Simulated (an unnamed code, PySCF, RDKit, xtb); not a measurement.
# SiH2SeS: from the formula to a structure, part 2 of 2

Task: start from the formula SiH2SeS, draw up candidate structures, narrow them down in stages, and characterise the one that lies lowest at 298.15 K.

xtb, the unnamed code and PySCF; isolated molecules.

## Step 12: Density, orbitals and dipole (PBE0/def2-TZVPD)

input.yaml reads:

```yaml
crystal:
  periodic: [false, false, false]
  atoms:
    - {symbol: S, position_ang: [-3.088170, -0.103182, 1.431350]}
    - {symbol: Se, position_ang: [0.134508, -0.274296, -0.494567]}
    - {symbol: Si, position_ang: [-1.756169, 0.489198, -0.094727]}
    - {symbol: H, position_ang: [-2.250034, -1.046292, 1.919801]}
    - {symbol: H, position_ang: [-2.475608, 1.574282, -0.817373]}
basis:
  gaussian: {orbitals: def2-TZVPD}
output: {forces: true, orbitals: {seedname: orbitals}}
hamiltonian: {xc: pbe0}
```

On the command line:

```
$ dft run input.yaml --threads 2 --pin off --max-ram 4350MiB --events-out events.jsonl --progress --plain --runs-dir runs
```

Log (excerpt; [...] marks lines left out):

```text
Warning: RAYON_NUM_THREADS=2 ignored (pool sized by the plan → 2); use --threads N
Functional definition: PBE0
  name "PBE0"
[...]
1166 factors; their error is unknown
[...]
mean field -84082.33808076 eV, -3089.9689314122 hartree, gradient 4.2e-5 eV, S^2 0.000000; 0 other end points of the search recorded, 0 dependent functions left out
[...]
reference -84082.33812572 eV, -3089.9689330646 hartree; 33, 33 occupied and 131, 131 virtual orbitals, 1166 factors
Total energy: -84082.33812572 eV, -3089.9689330646 hartree
Atom 0 at    -3.088170    -0.103182     1.431350 Å, force     0.212414    -0.057664    -0.075872 eV/Å
Atom 1 at     0.134508    -0.274296    -0.494567 Å, force    -0.103865     0.058098     0.004184 eV/Å
Atom 2 at    -1.756169     0.489198    -0.094727 Å, force    -0.068169    -0.048455     0.098052 eV/Å
Atom 3 at    -2.250034    -1.046292     1.919801 Å, force    -0.104357     0.137540    -0.082958 eV/Å
Atom 4 at    -2.475608     1.574282    -0.817373 Å, force     0.063977    -0.089520     0.056594 eV/Å
Dipole moment:    -0.392486     0.073545     0.176529 e Å
```

It took 9 s on 2 threads of Intel Xeon at 2.50GHz (Skylake/Cascade Lake), shared host.

## Step 13: Frequencies after a tight-binding relaxation (GFN2-xTB)

start.xyz reads:

```xyz
5
c993a
S     -3.088170    -0.103182     1.431350
Se     0.134508    -0.274296    -0.494567
Si    -1.756169     0.489198    -0.094727
H     -2.250034    -1.046292     1.919801
H     -2.475608     1.574282    -0.817373
```

On the command line:

```
$ xtb start.xyz --gfn 2 --ohess tight
```

Log (excerpt; [...] marks lines left out):

```text
* xtb version 6.7.1
[...]
          :  # basis functions                  32          :
[...]
          :  # electrons                        18          :
[...]
          :  Hamiltonian                  GFN2-xTB          :
[...]
          :  net charge                          0          :
          :  unpaired electrons                  0          :
[...]
   *** convergence criteria satisfied after 14 iterations ***
[...]
   *** GEOMETRY OPTIMIZATION CONVERGED AFTER 9 ITERATIONS ***
[...]
   *** convergence criteria satisfied after 3 iterations ***
[...]
         ::                     SUMMARY                     ::
         :::::::::::::::::::::::::::::::::::::::::::::::::::::
         :: total energy              -9.227650065868 Eh    ::
         :: gradient norm              0.000201506802 Eh/a0 ::
         :: HOMO-LUMO gap              2.744917774243 eV    ::
         ::.................................................::
         :: SCC energy                -9.276014030139 Eh    ::
         :: -> isotropic ES            0.021178648609 Eh    ::
         :: -> anisotropic ES          0.001075969277 Eh    ::
         :: -> anisotropic XC         -0.010427656807 Eh    ::
         :: -> dispersion             -0.003903159516 Eh    ::
         :: repulsion energy           0.048363964271 Eh    ::
         :: add. restraining           0.000000000000 Eh    ::
         :: total charge              -0.000000000000 e     ::
         :::::::::::::::::::::::::::::::::::::::::::::::::::::
[...]
         9        2.0000           -0.3880164             -10.5585 (HOMO)
        10                         -0.2871426              -7.8135 (LUMO)
[...]
     #   Z          covCN         q      C6AA      α(0)
     1  16 S        1.799    -0.353   156.502    21.056
     2  34 Se       0.886    -0.275   235.687    26.905
     3  14 Si       2.684     0.475   176.111    29.145
     4   1 H        0.923     0.169     1.272     1.763
     5   1 H        0.922    -0.015     3.341     2.858
[...]
          | TOTAL ENERGY               -9.227650065869 Eh   |
          | TOTAL ENTHALPY             -9.203276310477 Eh   |
          | TOTAL FREE ENERGY          -9.238777103846 Eh   |
          | GRADIENT NORM               0.000201499923 Eh/α |
[...]
```

## Step 14: Electronic excitations (TD-CAM-B3LYP/def2-SVPD)

An in-house driver calls PySCF's response routines at TD-CAM-B3LYP/def2-SVPD; it has no typed input.

Log:

```text
coarse grid: 25008 points
cycle   1  E = -3090.0556718310  dE = -6.666e-01  |g| = 3.809e-01  |ddm| = 2.470e+00
cycle   2  E = -3090.0261629644  dE =  2.951e-02  |g| = 4.988e-01  |ddm| = 1.371e+00
cycle   3  E = -3090.1152305792  dE = -8.907e-02  |g| = 7.200e-02  |ddm| = 8.046e-01
cycle   4  E = -3090.1159444329  dE = -7.139e-04  |g| = 1.432e-02  |ddm| = 7.618e-02
cycle   5  E = -3090.1160065025  dE = -6.207e-05  |g| = 4.467e-03  |ddm| = 3.164e-02
cycle   6  E = -3090.1160153751  dE = -8.873e-06  |g| = 1.174e-03  |ddm| = 9.630e-03
final grid: 47496 points
cycle   7  E = -3090.1159951169  dE = -6.692e-07  |g| = 1.020e-03  |ddm| = 4.117e-03
cycle   8  E = -3090.1159952043  dE = -8.738e-08  |g| = 1.159e-03  |ddm| = 3.044e-03
cycle   9  E = -3090.1159955437  dE = -3.394e-07  |g| = 1.244e-04  |ddm| = 1.580e-03
cycle  10  E = -3090.1159955559  dE = -1.214e-08  |g| = 7.599e-05  |ddm| = 2.916e-04
cycle  11  E = -3090.1159955617  dE = -5.808e-09  |g| = 2.293e-05  |ddm| = 3.290e-04
cycle  12  E = -3090.1159955620  dE = -2.710e-10  |g| = 2.736e-06  |ddm| = 4.504e-05
converged SCF energy = -3090.1159955620

Static polarisability (au): isotropic 80.029, principal 59.171 71.737 109.179

Singlet excitations
state   eV       nm        f      main configurations
  1   3.2426    382.4   0.00003   H->L 0.99
  2   4.3818    283.0   0.09153   H-1->L 0.86
  3   4.8670    254.7   0.05545   H->L+1 0.87
  4   5.0811    244.0   0.00993   H-1->L+1 0.94
  5   5.8620    211.5   0.00042   H-3->L 0.97
  6   6.1483    201.7   0.08334   H->L+2 0.77, H-2->L 0.10
  7   6.1912    200.3   0.02133   H-2->L 0.82, H->L+2 0.10
  8   6.2004    200.0   0.00280   H-1->L+2 0.80, H-2->L+2 0.09

Triplet excitations (Tamm-Dancoff, eV): 2.9959 3.0272 4.3731
```

The roots found:

```
excited state  energy (eV)  strength
            1        3.243    0.0000
            2        4.382    0.0915
            3        4.867    0.0554
            4        5.081    0.0099
            5        5.862    0.0004
            6        6.148    0.0833
            7        6.191    0.0213
            8        6.200    0.0028
```

## Step 15: NMR shieldings (GIAO PBE0/pcSseg-1)

An in-house driver calls PySCF's response routines at GIAO PBE0/pcSseg-1; it has no typed input.

Log:

```text
coarse grid: 25008 points
cycle   1  E = -3089.6098131813  dE = -7.551e-01  |g| = 6.832e-01  |ddm| = 2.375e+00
cycle   2  E = -3089.5301636556  dE =  7.965e-02  |g| = 5.990e-01  |ddm| = 1.332e+00
cycle   3  E = -3089.6158294898  dE = -8.567e-02  |g| = 3.714e-01  |ddm| = 1.331e+00
cycle   4  E = -3089.6581255286  dE = -4.230e-02  |g| = 4.462e-02  |ddm| = 4.974e-01
cycle   5  E = -3089.6582882654  dE = -1.627e-04  |g| = 8.656e-03  |ddm| = 3.913e-02
cycle   6  E = -3089.6583029372  dE = -1.467e-05  |g| = 4.199e-03  |ddm| = 1.789e-02
cycle   7  E = -3089.6583096902  dE = -6.753e-06  |g| = 3.296e-04  |ddm| = 6.770e-03
final grid: 47496 points
cycle   8  E = -3089.6583127703  dE = -1.691e-08  |g| = 3.542e-04  |ddm| = 9.895e-04
cycle   9  E = -3089.6583127497  dE =  2.055e-08  |g| = 4.633e-04  |ddm| = 9.428e-04
cycle  10  E = -3089.6583127985  dE = -4.876e-08  |g| = 7.708e-05  |ddm| = 5.839e-04
cycle  11  E = -3089.6583128005  dE = -1.961e-09  |g| = 1.397e-05  |ddm| = 1.179e-04
cycle  12  E = -3089.6583128005  dE = -8.413e-11  |g| = 3.328e-06  |ddm| = 2.573e-05
converged SCF energy = -3089.6583128005

GIAO shielding tensors (ppm)
atom      isotropic    diamagn.    paramagn.     s11        s22        s33       span
  0 S      466.738    1057.138    -590.400    192.468    501.531    706.213    513.745
  1 Se    1343.799    3003.012   -1659.213    663.258   1141.788   2226.351   1563.093
  2 Si     180.106     880.986    -700.880   -153.837    301.181    392.974    546.811
  3 H       27.664      30.471      -2.808     21.890     26.210     34.892     13.002
  4 H       24.044      27.089      -3.045     19.725     21.437     30.970     11.245
```

Isotropic shieldings, averaged over atoms that the bond graph makes equivalent (absolute, not shifts; non-relativistic, which misses 10 ppm and more beside bromine and heavier atoms):

```
atoms  shielding (ppm)
   S1            466.7
  Se2           1343.8
  Si3            180.1
   H4            27.66
   H5            24.04
```

## Step 16: The cation at the same geometry (PBE0/def2-TZVPD)

input.yaml, as its differences from that of step 12:

```diff
@@ -1 +1,3 @@
+basis:
+  gaussian: {orbitals: def2-TZVPD}
 crystal:
@@ -8,5 +10,4 @@
     - {symbol: H, position_ang: [-2.475608, 1.574282, -0.817373]}
-basis:
-  gaussian: {orbitals: def2-TZVPD}
-output: {forces: true, orbitals: {seedname: orbitals}}
 hamiltonian: {xc: pbe0}
+total_charge: 1
+magnetization: {spin_polarized: true, initial_magnetization: 1}
```

On the command line:

```
$ dft run input.yaml --threads 2 --pin off --max-ram 4350MiB --events-out events.jsonl --progress --plain --runs-dir runs
```

Log:

```text
Warning: RAYON_NUM_THREADS=2 ignored (pool sized by the plan → 2); use --threads N
[... 2 set-up lines as earlier in the session ...]
  parameter a = 0.25
  parameter kappa = 0.804
  parameter beta = 0.06672455060314922
  exchange = (1 - a)*pbe_x(kappa = kappa, mu = beta*pi^2/3) + a*exact_x
  correlation = pbe_c(beta = beta)
1166 factors; their error is unknown
mean field evaluation 1: about -84071.1426 eV, gradient 1.8e1 eV
mean field evaluation 2: about -84062.5608 eV, gradient 3.4e1 eV
mean field evaluation 4: about -84072.9000 eV, gradient 4.1e0 eV
mean field evaluation 8: about -84073.0569 eV, gradient 6.7e-2 eV
mean field evaluation 16: about -84073.3771 eV, gradient 1.8e-3 eV
mean field evaluation 32: about -84073.2754 eV, gradient 5.5e-1 eV
mean field -84073.37711925 eV, -3089.6396221505 hartree, gradient 1.3e-5 eV, S^2 0.755423; 2 other end points of the search recorded, 0 dependent functions left out
reference -84073.37715141 eV, -3089.6396233324 hartree; 33, 32 occupied and 131, 132 virtual orbitals, 1166 factors
Total energy: -84073.37715141 eV, -3089.6396233324 hartree
```

Wall time 33 s (2 threads of Intel Xeon at 2.50GHz (Skylake/Cascade Lake), shared host); peak memory 0.84 GiB.

Difference from the parent: 8.96 eV.

## Step 17: The anion at the same geometry (PBE0/def2-TZVPD)

input.yaml, as its differences from that of step 16:

```diff
@@ -1,3 +1,4 @@
 basis:
-  gaussian: {orbitals: def2-TZVPD}
+  gaussian:
+    orbitals: def2-TZVPD
 crystal:
@@ -10,4 +11,9 @@
     - {symbol: H, position_ang: [-2.475608, 1.574282, -0.817373]}
-hamiltonian: {xc: pbe0}
-total_charge: 1
-magnetization: {spin_polarized: true, initial_magnetization: 1}
+magnetization:
+  spin_polarized: true
+  initial_magnetization: 1
+scf:
+  lower_state_search: "off"
+hamiltonian:
+  xc: pbe0
+total_charge: -1
```

On the command line:

```
$ dft run input.yaml --threads 2 --pin off --max-ram 4350MiB --events-out events.jsonl --progress --plain --runs-dir runs
```

Log (excerpt; [...] marks lines left out):

```text
Warning: RAYON_NUM_THREADS=2 ignored (pool sized by the plan → 2); use --threads N
[... 2 set-up lines as earlier in the session ...]
[...]
1166 factors; their error is unknown
[...]
mean field -84082.95755221 eV, -3089.9916965683 hartree, gradient 8.5e-6 eV, S^2 0.756334; 0 other end points of the search recorded, 0 dependent functions left out
reference -84082.95759599 eV, -3089.9916981768 hartree; 34, 33 occupied and 130, 131 virtual orbitals, 1166 factors
Total energy: -84082.95759599 eV, -3089.9916981768 hartree
Checks for a lower state left out: stability, starts, cluster_reference, orbital_swaps, neighbouring_geometries, increment
```

Wall time 7.8 s (2 threads of Intel Xeon at 2.50GHz (Skylake/Cascade Lake), shared host); peak memory 0.52 GiB.

Parent less the species with the added electron: 0.62 eV.

## Step 18: The triplet at the same geometry (PBE0/def2-TZVPD)

input.yaml reads:

```yaml
crystal:
  periodic: [false, false, false]
  atoms:
    - symbol: S
      position_ang: [-3.088170, -0.103182, 1.431350]
    - symbol: Se
      position_ang: [0.134508, -0.274296, -0.494567]
    - symbol: Si
      position_ang: [-1.756169, 0.489198, -0.094727]
    - symbol: H
      position_ang: [-2.250034, -1.046292, 1.919801]
    - symbol: H
      position_ang: [-2.475608, 1.574282, -0.817373]
basis:
  gaussian: {orbitals: def2-TZVPD}
magnetization: {spin_polarized: true, initial_magnetization: 2}
hamiltonian: {xc: {name: PBE0}}
```

On the command line:

```
$ dft run input.yaml --threads 2 --pin off --max-ram 4350MiB --events-out events.jsonl --progress --plain --runs-dir runs
```

Log (excerpt; [...] marks lines left out):

```text
Warning: RAYON_NUM_THREADS=2 ignored (pool sized by the plan → 2); use --threads N
[... 7 set-up lines as earlier in the session ...]
1166 factors; their error is unknown
mean field evaluation 1: about -84078.1752 eV, gradient 1.2e1 eV
mean field evaluation 2: about -84078.0092 eV, gradient 1.3e1 eV
mean field evaluation 4: about -84079.0629 eV, gradient 8.5e-1 eV
mean field evaluation 8: about -84079.0689 eV, gradient 5.3e-2 eV
mean field evaluation 16: about -84079.3883 eV, gradient 2.9e-4 eV
mean field evaluation 32: about -84079.3702 eV, gradient 9.7e-2 eV
mean field -84079.38834557 eV, -3089.8605306433 hartree, gradient 4.0e-6 eV, S^2 2.008007; 4 other end points of the search recorded, 0 dependent functions left out
reference -84079.38838769 eV, -3089.8605321913 hartree; 34, 32 occupied and 130, 132 virtual orbitals, 1166 factors
Total energy: -84079.38838769 eV, -3089.8605321913 hartree
```

It took 40 s on 2 threads of Intel Xeon at 2.50GHz (Skylake/Cascade Lake), shared host; peak memory 0.85 GiB.

It lies 2.95 eV above the singlet.

## Step 19: Stability of the closed-shell solution (PBE0/def2-SVP)

start.xyz, as its differences from that of step 13:

```diff
@@ -1,3 +1,3 @@
 5
-c993a
+
 S     -3.088170    -0.103182     1.431350
```

input.py reads:

```python
from pyscf import gto, dft

mol = gto.M(
    atom='start.xyz',
    basis='def2-svp',
    verbose=3,
    max_memory=3100,
    spin=0,
)

mf = dft.RKS(mol)
mf.xc = 'pbe0'
mf = mf.density_fit(auxbasis='def2-universal-jkfit')
mf.grids.level = 3
mf.max_cycle = 100
mf.kernel()
if not mf.converged:
    mf = mf.newton().run(mf.mo_coeff, mf.mo_occ)

e_tot = mf.e_tot
print(f'total energy: {e_tot:.8f} hartree')
mo_i, mo_e, stable_i, stable_e = mf.stability(internal=True, external=True, return_status=True)
print('stable: internal', stable_i, 'external', stable_e)
```

On the command line:

```
$ OMP_NUM_THREADS=2 python input.py
```

Log:

```text
converged SCF energy = -3089.43204018462
total energy: -3089.43204018 hartree
<class 'pyscf.df.df_jk.DFRKS'> wavefunction is stable in the internal stability analysis
<class 'pyscf.df.df_jk.DFRKS'> wavefunction is stable in the real -> complex stability analysis
<class 'pyscf.df.df_jk.DFRKS'> wavefunction is stable in the RHF/RKS -> UHF/UKS stability analysis
stable: internal True external True
```

## Step 20: What came out

This closing draws on all 2 parts.

```
                                                       quantity                                                                     value
                                         lowest structure found                                                  S[SiH]=[Se], singlet, Cs
                                                  next finalist                           S=[SiH][SeH], singlet, 3.2 kcal/mol higher in G
                      share at equilibrium, among the finalists                                                                    99.6 %
                                                         funnel  35 starts, 26 minima at GFN2-xTB, 14 screening runs, 5 relaxed, 3 ranked
harmonic wavenumbers, lowest and highest (PBE0-D3(BJ)/def2-SVP)                                                         160 and 2708 cm⁻¹
                            rotational constants, same geometry                                               0.6645, 0.04942, 0.046 cm⁻¹
                                dipole moment (PBE0/def2-TZVPD)                                                                    2.10 D
                                  HOMO energy (PBE0/def2-TZVPD)                                                                  -6.96 eV
                                  LUMO energy (PBE0/def2-TZVPD)                                                                  -2.31 eV
                                HOMO–LUMO gap (PBE0/def2-TZVPD)                                                                   4.66 eV
                     lowest excitation (TD-CAM-B3LYP/def2-SVPD)                                                       3.24 eV (f = 0.000)
                   strongest of the states computed, same level                                                       4.38 eV (f = 0.092)
            lowest triplet excitation, same level, Tamm-Dancoff                                                                   3.00 eV
                                     vertical ionisation energy                                                                   8.96 eV
                                     vertical electron affinity                                                                   0.62 eV
                                  vertical triplet less singlet                                                                  +2.95 eV
```

The search ends on `S[SiH]=[Se]`. The margin, 3.2 kcal/mol, is modest. GFN2-xTB, r2SCAN-D4/def2-SVP, PBE0-D3(BJ)/def2-SVP, HF/def2-TZVPP and MP2/def2-TZVPP already put its bonding pattern lowest among the structures in one piece; HF/STO-3G favours the singlet [SiH2]1S[Se]1. 4 minima inside the window were never screened. Lowest found is not proven lowest: the search is finite, and each finalist counts with one conformer.
